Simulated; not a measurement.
Debugging the interaction energy of a dimer with the counterpoise correction of H4OSi, SMILES O[SiH3] (unnamed code through its Python package).

`h4osi.py`:
```python
"""Interaction energy of two H4OSi molecules, with the counterpoise correction."""

import dft as az

FIRST = [
    ("O", (0.6099, -0.9822, 0.3985)),
    ("Si", (-0.0571, 0.3744, -0.1976)),
    ("H", (0.1066, -1.6224, 0.8918)),
    ("H", (-1.1317, 0.0436, -1.1349)),
    ("H", (1.0841, 1.0, -0.8452)),
    ("H", (-0.6118, 1.1866, 0.8873)),
]
SECOND = [
    ("O", (4.1107, 4.4643, -0.9392)),
    ("Si", (2.7658, 3.9092, -0.2153)),
    ("H", (4.9824, 4.1896, -0.6727)),
    ("H", (2.6805, 2.4538, -0.3477)),
    ("H", (1.7272, 4.6053, -0.9569)),
    ("H", (2.7766, 4.2528, 1.208)),
]

def energy(atoms, ghosts=()):
    molecule = az.Crystal.molecule()
    for symbol, xyz in atoms:
        molecule = molecule.atom(symbol, xyz)
    calc = (
        molecule.calculation()
        .functional("PBE0", dispersion="d3bj")
    )
    deck = calc.input()
    if ghosts:
        deck = deck.set(az.key.basis.gaussian.ghost_atoms, [{"symbol": s, "position_ang": list(xyz)} for s, xyz in ghosts])
    return az.Session.from_dict(deck).plan().execute().report["free_energy_ev"]

# ghost atoms carry the functions of the partner
both = energy(FIRST + SECOND)
alone = energy(FIRST) + energy(SECOND)
ghosted = energy(FIRST, SECOND) + energy(SECOND, FIRST)
print(f"dimer {both:.6f} eV")
print(f"interaction, uncorrected   {(both - alone):8.3f} eV")
print(f"interaction, counterpoise  {(both - ghosted):8.3f} eV")
print(f"basis-set superposition    {(alone - ghosted):8.3f} eV")
```

```console
$ python h4osi.py
Traceback (most recent call last):
  File "h4osi.py", line 36, in <module>
    both = energy(FIRST + SECOND)
  File "h4osi.py", line 33, in energy
    return az.Session.from_dict(deck).plan().execute().report["free_energy_ev"]
           ~~~~~~~~~~~~~~~~~~~~^^^^^^
dft.RefusalError: crystal.periodic: [false, false, false] — plane waves serve no molecule in free space; run it in a periodic box (the manual's SCF settings, § Molecules in a box). Leave crystal.periodic out and type crystal.lattice, kpoints, scf.occupations.method, an open shell's moments and, for an ion, output.charged_corrections. Or set basis.gaussian
```

Find the fault and give the corrected script.

The fault: no basis is stated. Mended:

```diff
--- before
+++ after
@@ -27,2 +27,3 @@
         molecule.calculation()
+        .basis(gaussian="cc-pVDZ")
         .functional("PBE0", dispersion="d3bj")
```

After the fix:

```console
$ python h4osi.py
dimer -19969.307490 eV
interaction, uncorrected     -0.011 eV
interaction, counterpoise    -0.002 eV
basis-set superposition       0.009 eV
```

Caveats:
- Total energies depend on the basis set; only differences at equal settings carry meaning.
- The dimer is a generated trial pose of unrelaxed monomers, not a minimum, so the figure is no binding energy, and the basis set is small.
- Wall time of the script: 11 s on 1 thread of Intel(R) Xeon(R) Platinum 8259CL CPU @ 2.50GHz (Skylake/Cascade Lake) (shared host), peak memory 0.25 GiB.

(Lines on the test bed's own set-up are left out of the output.)
